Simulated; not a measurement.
**Y3Re: one candidate of a structure search**

Where does this guess for Y3Re go when cell and atoms are let free?

Program: an electronic-structure code. Level of theory: DFT PBE, scalar-relativistic, plane waves, PAW. These are calculated values, not measurements.

## (1) The system as given

It takes space group Pm-3m (No. 221, cubic). Conventional cell: a = 4.820 Å, b = 4.820 Å, c = 4.820 Å, α = 90.00°, β = 90.00°, γ = 90.00°. Around Y (site symmetry 4/mmm) lie 8 Y at 3.41 Å and 4 Re at 3.41 Å. Re (site symmetry m-3m) has 12 Y at 3.41 Å as nearest neighbours.

Structure file:

```
CELL_PARAMETERS angstrom
4.81970 0.00000 0.00000
0.00000 4.81970 0.00000
0.00000 0.00000 4.81970
ATOMIC_POSITIONS crystal
Y 0.50000 0.00000 0.00000
Y 0.00000 0.50000 0.00000
Y 0.00000 0.00000 0.50000
Re 0.50000 0.50000 0.50000
```

The cell is invented: ordered superstructure of fcc (Pm-3m, No. 221). Its size is a rough estimate.

## (2) Probe: one point on a coarse mesh

Contents of input.yaml:

```yaml
crystal:
  lattice:
    - [4.81969824, 0.0, 0.0]
    - [0.0, 4.81969824, 0.0]
    - [0.0, 0.0, 4.81969824]
  atoms:
    - { symbol: "Y", position: [0.5, 0.0, 0.0] }
    - { symbol: "Y", position: [0.0, 0.5, 0.0] }
    - { symbol: "Y", position: [0.0, 0.0, 0.5] }
    - { symbol: Re, position: [0.5, 0.5, 0.5] }
basis:
  ecutwfc: 420
kpoints:
  mp_grid: { grid: [4, 4, 4] }
hamiltonian:
  xc: pbe
scf:
  occupations: { method: gaussian, width: 0.1 }
  lower_state_search: "off"
output:
  forces: true
  stress: true
  eigenvalues: true
```

The run is started by

```sh
$ dft run input.yaml --threads 1 --pin off --max-ram 2048MiB --backend cpu --events-out ev --progress --plain --runs-dir out
```

The session goes on with these runs: rough relaxation on the coarse mesh; spin check on a coarse mesh; full relaxation.

What does the calculation give? Wanted: conventional cell; volume; energy over the elements; gap on the mesh; total moment.

As calculated:

| quantity | value |
| --- | --- |
| symmetry at the end (tolerance 0.05 Å) | space group Pm-3m (No. 221) |
| conventional cell | a = 4.632 Å, b = 4.632 Å, c = 4.632 Å, α = 90.00°, β = 90.00°, γ = 90.00° |
| volume | 24.85 Å³/atom |
| energy over the elements | +0.39 eV/atom |
| gap on the mesh | none (metal) |
| total moment | 0.25 μB/cell |

The space group Pm-3m (No. 221) is kept, and the volume per atom shrinks by 11.2 %. The formation energy is positive, so the separate elements lie lower. A structure relaxed within its symmetry needn't be a true minimum. Spin-orbit coupling is left out, which matters for the bands of Re. Only one magnetic start was tried.

Wall-clock times with 4 atoms in the input, where recorded: PBE single point (2 runs), 2.2 to 6.1 s each; PBE cell relaxation (2 runs), 11 to 50 s each. They ran on one thread of Intel Xeon Platinum 8175M (Skylake/Cascade Lake). This isn't a like-for-like benchmark. The hosts were shared, and the program was a development build.
